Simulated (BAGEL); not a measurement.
# C4H2Li2 ((LiCCH)2 ring): HF/3-21G (density fitting with qzvpp-jkfit)

What is the vertical ionisation energy of C4H2Li2 ((LiCCH)2 ring) at HF/3-21G (density fitting with qzvpp-jkfit)? 

The results are computed with BAGEL 1.2.2.

12 further runs of the same task are left out: 12 set aside as unsound or not needed.

**1. The system as given**

C4H2Li2 has 8 atoms, charge 0, and is taken as a singlet. Geometry: a GFN2-xTB relaxation, a rough one for these elements and not checked as a minimum.

Bond lengths: Li1–C2 2.146 Å, C2–C3 1.212 Å, C2–Li4 2.001 Å, Li1–C5 2.002 Å, Li4–C5 2.148 Å, C5–C6 1.212 Å, C3–H7 1.061 Å, C6–H8 1.061 Å. Angles: Li1–C2–C3 110.4°, Li1–C2–Li4 71.8°, C3–C2–Li4 177.7°, C2–Li1–C5 108.2°, C2–Li4–C5 108.2°, Li1–C5–Li4 71.8°, Li1–C5–C6 177.9°, Li4–C5–C6 110.2°, C2–C3–H7 174.0°, C5–C6–H8 173.8°.

**2. A single-point energy at HF/3-21G (density fitting with qzvpp-jkfit)**

hf.json reads:

```json
{ "bagel" : [

{
  "title" : "molecule",
  "basis" : "3-21g",
  "df_basis" : "qzvpp-jkfit",
  "angstrom" : true,
  "geometry" : [
    { "atom" : "Li", "xyz" : [       0.559100,       0.366900,      -1.018760 ] },
    { "atom" : "C", "xyz" : [       1.266240,       0.455480,       1.005590 ] },
    { "atom" : "C", "xyz" : [       2.382530,       0.925910,       1.043930 ] },
    { "atom" : "Li", "xyz" : [      -0.568960,      -0.343170,       1.019480 ] },
    { "atom" : "C", "xyz" : [      -1.272820,      -0.440190,      -1.007110 ] },
    { "atom" : "C", "xyz" : [      -2.378110,      -0.936180,      -1.043430 ] },
    { "atom" : "H", "xyz" : [       3.354530,       1.326520,       1.188390 ] },
    { "atom" : "H", "xyz" : [      -3.342510,      -1.355260,      -1.188090 ] }
  ]
},

{
  "title" : "hf"
},

{
  "title" : "print",
  "file" : "orbitals.molden",
  "orbitals" : true
}

]}
```

Launch:

```console
$ BAGEL_NUM_THREADS=1 BAGEL hf.json > hf.out
```

The program printed:

```text
* using 1 threads per process

  ===============================================================
  ===============================================================

  *** Geometry ***

  { "atom" : "Li", "xyz" : [      1.056546,      0.693341,     -1.925177 ] },
  { "atom" : "C", "xyz" : [      2.392847,      0.860732,      1.900290 ] },
  { "atom" : "C", "xyz" : [      4.502329,      1.749716,      1.972742 ] },
  { "atom" : "Li", "xyz" : [     -1.075179,     -0.648497,      1.926538 ] },
  { "atom" : "C", "xyz" : [     -2.405281,     -0.831839,     -1.903162 ] },
  { "atom" : "C", "xyz" : [     -4.493977,     -1.769124,     -1.971797 ] },
  { "atom" : "H", "xyz" : [      6.339143,      2.506759,      2.245732 ] },
  { "atom" : "H", "xyz" : [     -6.316428,     -2.561070,     -2.245165 ] },

  Number of auxiliary basis functions:      438

  Since a DF basis is specified, we compute 2- and 3-index integrals:
    o Being stored without compression. Storage requirement is 0.012 GB

  Number of basis functions:       58
  Number of electrons      :       32

    * METHOD: MOLECULE                             0.14

  *** RHF ***

  === Nuclear Repulsion ===
    94.8537753966

      * DIIS with orbital gradients will be used.

  === RHF iteration (3-21g) ===
      0       -166.34729493          0.02699616           0.03
      1       -166.46694596          0.01783909           0.03
      2       -166.53873972          0.00320961           0.03
      3       -166.54167768          0.00077314           0.03
      4       -166.54194513          0.00012797           0.03
      5       -166.54195900          0.00003744           0.03
      6       -166.54196023          0.00001685           0.03
      7       -166.54196060          0.00000577           0.03
      8       -166.54196064          0.00000222           0.03
      9       -166.54196064          0.00000084           0.03
     10       -166.54196064          0.00000022           0.03
     11       -166.54196064          0.00000010           0.03
     12       -166.54196064          0.00000003           0.03
     13       -166.54196064          0.00000001           0.03
    * SCF iteration converged.

    * Permanent dipole moment:
           (   -0.000990,    -0.001727,    -0.002420) a.u.

    * METHOD: HF                                   0.49

    * METHOD: PRINT                                0.01

  ===============================================================
```

It took 0.8 s on 1 thread of Arm Neoverse V2, shared host.

**3. The doublet cation, same level**

input.json reads:

```json
{ "bagel" : [

{
  "title" : "molecule",
  "basis" : "3-21g",
  "df_basis" : "qzvpp-jkfit",
  "angstrom" : true,
  "geometry" : [
    { "atom" : "Li", "xyz" : [    0.559100,    0.366900,   -1.018760 ] },
    { "atom" : "C", "xyz" : [    1.266240,    0.455480,    1.005590 ] },
    { "atom" : "C", "xyz" : [    2.382530,    0.925910,    1.043930 ] },
    { "atom" : "Li", "xyz" : [   -0.568960,   -0.343170,    1.019480 ] },
    { "atom" : "C", "xyz" : [   -1.272820,   -0.440190,   -1.007110 ] },
    { "atom" : "C", "xyz" : [   -2.378110,   -0.936180,   -1.043430 ] },
    { "atom" : "H", "xyz" : [    3.354530,    1.326520,    1.188390 ] },
    { "atom" : "H", "xyz" : [   -3.342510,   -1.355260,   -1.188090 ] }
  ]
},
{
  "title" : "uhf",
  "charge" : 1,
  "nopen" : 1
},
{
  "title" : "print",
  "file" : "orbitals.molden",
  "orbitals" : true
}

]}
```

Launch:

```console
$ BAGEL_NUM_THREADS=1 BAGEL input.json > input.out
```

The program printed:

```text
* using 1 threads per process

  ===============================================================
  ===============================================================

  *** Geometry ***

  { "atom" : "Li", "xyz" : [      1.056546,      0.693341,     -1.925177 ] },
  { "atom" : "C", "xyz" : [      2.392847,      0.860732,      1.900290 ] },
  { "atom" : "C", "xyz" : [      4.502329,      1.749716,      1.972742 ] },
  { "atom" : "Li", "xyz" : [     -1.075179,     -0.648497,      1.926538 ] },
  { "atom" : "C", "xyz" : [     -2.405281,     -0.831839,     -1.903162 ] },
  { "atom" : "C", "xyz" : [     -4.493977,     -1.769124,     -1.971797 ] },
  { "atom" : "H", "xyz" : [      6.339143,      2.506759,      2.245732 ] },
  { "atom" : "H", "xyz" : [     -6.316428,     -2.561070,     -2.245165 ] },

  Number of auxiliary basis functions:      438

  Since a DF basis is specified, we compute 2- and 3-index integrals:
    o Being stored without compression. Storage requirement is 0.012 GB

  Number of basis functions:       58
  Number of electrons      :       32

    * METHOD: MOLECULE                             0.14

  *** Open-shell HF ***

  === Nuclear Repulsion ===
    94.8537753966

      * DIIS with orbital gradients will be used.

  === UHF iteration (3-21g) ===
      0       -166.08018306          0.04109254           0.06
      1       -166.16089274          0.02688496           0.06
      2       -166.18020042          0.02118485           0.06
      3       -166.20724288          0.00125537           0.06
      4       -166.20801296          0.00044716           0.06
      5       -166.20825835          0.00034651           0.06
      6       -166.20850369          0.00034970           0.06
      7       -166.20850338          0.00036204           0.06
      8       -166.20845125          0.00028123           0.06
      9       -166.20850508          0.00020604           0.06
[... 44 lines of this table left out ...]
     54       -166.20888646          0.00000002           0.06
     55       -166.20888646          0.00000001           0.06
     56       -166.20888646          0.00000001           0.06
     57       -166.20888646          0.00000001           0.06
    * SCF iteration converged.

    * S^2 (UHF) is 0.8311

    * Permanent dipole moment:
           (   -0.004207,    -0.000583,    -0.003878) a.u.

    * METHOD: UHF                                  3.63

    * METHOD: PRINT                                0.01

  ===============================================================
```

Run time: 4.2 s. Hardware: 1 thread of Arm Neoverse V2, shared host.

**4. Results**

Level: HF/3-21G (density fitting with qzvpp-jkfit).

```
                                          quantity          value
                     singlet C4H2Li2: total energy  -166.54196 Eh
                    singlet C4H2Li2: dipole moment         0.01 D
                      singlet C4H2Li2: HOMO energy       -9.83 eV
                      singlet C4H2Li2: LUMO energy        0.90 eV
                    singlet C4H2Li2: HOMO–LUMO gap       10.73 eV
                      doublet cation: total energy  -166.20889 Eh
                              doublet cation: ⟨S²⟩          0.831
vertical ionisation energy (to the doublet cation)       9.063 eV
```

Removing an electron at fixed nuclei costs 9.06 eV (209 kcal/mol). −ε(HOMO) before ionisation, 9.83 eV, is 0.76 eV above this ionisation energy.
